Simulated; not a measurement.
# Si46In2C48: the cost of one run

Program: an electronic-structure code, PAW, plane waves. These are calculated values, not measurements.

## Step 1: Starting point

96 atoms (46 Si, 2 In, 48 C); a = 9.234 Å, b = 10.663 Å, c = 10.076 Å, α = 90.00°, β = 90.00°, γ = 90.00°. All atoms were shaken off their sites by about 0.02 Å along each axis; atoms next to an added one may be pushed further to make room. Defect site 1: (0.333, 0.500, 0.500). Defect site 2: (0.333, 0.500, 1.000).

Plan of the steps: (2) PBEsol relaxation at the single k point (¼, ¼, ¼), on 1 × NVIDIA H100 80GB HBM3 with 4 threads of AMD EPYC 7R13; (3) HSE06 single point at the single k point (¼, ¼, ¼), on 1 × NVIDIA H100 80GB HBM3 with 4 threads of AMD EPYC 7R13.

## Step 2: Relaxing the atoms with PBEsol

File in.yaml:

```yaml
crystal:
  lattice:
    - [9.234204, 0.000000, 0.000000]
    - [0.000000, 10.662740, 0.000000]
    - [0.000000, 0.000000, 10.075947]
  atoms:
    - { symbol: Si, position: [0.999623, 0.998380, 0.501352] }
    - { symbol: Si, position: [0.334361, 0.000176, 0.496158] }
    - { symbol: Si, position: [0.167889, 0.251611, 0.501434] }
    - { symbol: Si, position: [0.997139, 0.501321, 0.498736] }
    - { symbol: Si, position: [0.667401, 0.002917, 0.499907] }
    - { symbol: Si, position: [0.498429, 0.251807, 0.499655] }
    - { symbol: Si, position: [0.163639, 0.750759, 0.498053] }
    - { symbol: Si, position: [0.833732, 0.250802, 0.497234] }
    - { symbol: Si, position: [0.666632, 0.498056, 0.500218] }
    - { symbol: Si, position: [0.501112, 0.749877, 0.501434] }
    - { symbol: Si, position: [0.835735, 0.750476, 0.495057] }
    - { symbol: Si, position: [0.998128, 0.168160, 0.246893] }
    - { symbol: Si, position: [0.335073, 0.165398, 0.249201] }
    - { symbol: Si, position: [0.166293, 0.416969, 0.249173] }
    - { symbol: Si, position: [0.999940, 0.666498, 0.248615] }
    - { symbol: Si, position: [0.667445, 0.167953, 0.251421] }
    - { symbol: Si, position: [0.499227, 0.418472, 0.249777] }
    - { symbol: Si, position: [0.334224, 0.663820, 0.247919] }
    - { symbol: Si, position: [0.167243, 0.919926, 0.250046] }
    - { symbol: Si, position: [0.831375, 0.416004, 0.250655] }
    - { symbol: Si, position: [0.666248, 0.667350, 0.248985] }
    - { symbol: Si, position: [0.499945, 0.918029, 0.250979] }
    - { symbol: Si, position: [0.833341, 0.915281, 0.250816] }
    - { symbol: Si, position: [0.168193, 0.082845, 0.750964] }
    - { symbol: Si, position: [0.002982, 0.331699, 0.751824] }
    - { symbol: Si, position: [0.499540, 0.083356, 0.745265] }
    - { symbol: Si, position: [0.336257, 0.333484, 0.747885] }
    - { symbol: Si, position: [0.167381, 0.581957, 0.750301] }
    - { symbol: Si, position: [0.000709, 0.833020, 0.751618] }
    - { symbol: Si, position: [0.836783, 0.086966, 0.748588] }
    - { symbol: Si, position: [0.666075, 0.329776, 0.750665] }
    - { symbol: Si, position: [0.500800, 0.583509, 0.752405] }
    - { symbol: Si, position: [0.334969, 0.835346, 0.747553] }
    - { symbol: Si, position: [0.829173, 0.585966, 0.752153] }
    - { symbol: Si, position: [0.663393, 0.835918, 0.745658] }
    - { symbol: Si, position: [0.001348, 0.001158, 0.001749] }
    - { symbol: Si, position: [0.332705, 0.000929, 0.001136] }
    - { symbol: Si, position: [0.168562, 0.251586, 0.999719] }
    - { symbol: Si, position: [0.003663, 0.499652, 0.000534] }
    - { symbol: Si, position: [0.668976, 0.000489, 0.999405] }
    - { symbol: Si, position: [0.503282, 0.249949, 0.997424] }
    - { symbol: Si, position: [0.165879, 0.749470, 0.000225] }
    - { symbol: Si, position: [0.831512, 0.251669, 0.997993] }
    - { symbol: Si, position: [0.664281, 0.499596, 0.997619] }
    - { symbol: Si, position: [0.503384, 0.749104, 0.002105] }
    - { symbol: Si, position: [0.832520, 0.748534, 0.998026] }
    - { symbol: In, position: [0.333222, 0.502714, 0.498884] }
    - { symbol: In, position: [0.333718, 0.500155, 0.000135] }
    - { symbol: C, position: [0.998777, 0.998237, 0.185463] }
    - { symbol: C, position: [0.334100, 0.999571, 0.186531] }
    - { symbol: C, position: [0.166259, 0.248784, 0.190852] }
    - { symbol: C, position: [0.998834, 0.496673, 0.185620] }
    - { symbol: C, position: [0.669018, 0.001128, 0.185984] }
    - { symbol: C, position: [0.506340, 0.249696, 0.188094] }
    - { symbol: C, position: [0.333388, 0.501463, 0.188274] }
    - { symbol: C, position: [0.167006, 0.749787, 0.185584] }
    - { symbol: C, position: [0.829648, 0.248381, 0.187781] }
    - { symbol: C, position: [0.665608, 0.500371, 0.188616] }
    - { symbol: C, position: [0.497315, 0.749325, 0.187519] }
    - { symbol: C, position: [0.831127, 0.749039, 0.190575] }
    - { symbol: C, position: [0.002250, 0.000121, 0.686481] }
    - { symbol: C, position: [0.331709, 0.001661, 0.685857] }
    - { symbol: C, position: [0.166992, 0.250296, 0.685664] }
    - { symbol: C, position: [0.999180, 0.502455, 0.686955] }
    - { symbol: C, position: [0.667411, 0.000259, 0.689443] }
    - { symbol: C, position: [0.502164, 0.249811, 0.686764] }
    - { symbol: C, position: [0.334358, 0.500890, 0.687033] }
    - { symbol: C, position: [0.167130, 0.747332, 0.685757] }
    - { symbol: C, position: [0.834215, 0.249685, 0.689290] }
    - { symbol: C, position: [0.665077, 0.498304, 0.688412] }
    - { symbol: C, position: [0.500873, 0.749100, 0.690979] }
    - { symbol: C, position: [0.835077, 0.752266, 0.687693] }
    - { symbol: C, position: [0.997621, 0.161679, 0.439960] }
    - { symbol: C, position: [0.336032, 0.165482, 0.437937] }
    - { symbol: C, position: [0.169519, 0.419651, 0.438943] }
    - { symbol: C, position: [0.998243, 0.665228, 0.440088] }
    - { symbol: C, position: [0.663613, 0.168731, 0.434779] }
    - { symbol: C, position: [0.502495, 0.417439, 0.438009] }
    - { symbol: C, position: [0.330803, 0.664173, 0.437092] }
    - { symbol: C, position: [0.168644, 0.915997, 0.434611] }
    - { symbol: C, position: [0.832573, 0.415211, 0.434098] }
    - { symbol: C, position: [0.667021, 0.669716, 0.437107] }
    - { symbol: C, position: [0.502407, 0.915502, 0.435286] }
    - { symbol: C, position: [0.835460, 0.914753, 0.438261] }
    - { symbol: C, position: [0.171269, 0.081561, 0.935259] }
    - { symbol: C, position: [0.995266, 0.331025, 0.938551] }
    - { symbol: C, position: [0.500359, 0.084185, 0.937535] }
    - { symbol: C, position: [0.336437, 0.335517, 0.934150] }
    - { symbol: C, position: [0.169756, 0.583646, 0.942002] }
    - { symbol: C, position: [0.003062, 0.836561, 0.937537] }
    - { symbol: C, position: [0.832945, 0.082369, 0.937246] }
    - { symbol: C, position: [0.665960, 0.331616, 0.940917] }
    - { symbol: C, position: [0.500042, 0.585790, 0.938207] }
    - { symbol: C, position: [0.333210, 0.834437, 0.937118] }
    - { symbol: C, position: [0.838143, 0.581368, 0.937121] }
    - { symbol: C, position: [0.668553, 0.833825, 0.942388] }
  symmetry: { detect: false }
kpoints:
  mp_grid: { grid: [1, 1, 1], shift: [0.25, 0.25, 0.25] }
hamiltonian:
  xc: pbesol
scf:
  occupations: { method: fermi_dirac, width: 0.01 }
relax:
  f_tol: 0.03
  max_steps: 80
  escape_saddle: false
  adjacent_minimum: "off"
output:
  forces: true
  eigenvalues: true
  populations: true
```

Started as:

```
dft run in.yaml --threads 4 --pin off --max-ram 42750MiB --runs-dir r --events-out ev --progress --plain --backend cuda --devices 0, --max-vram 37GiB
```

Q: Estimate wall time and peak memory on 1 × NVIDIA H100 80GB HBM3 with 4 threads of AMD EPYC 7R13, shared host.

About 8.1 s, with a peak of 1.5 GiB on the host.
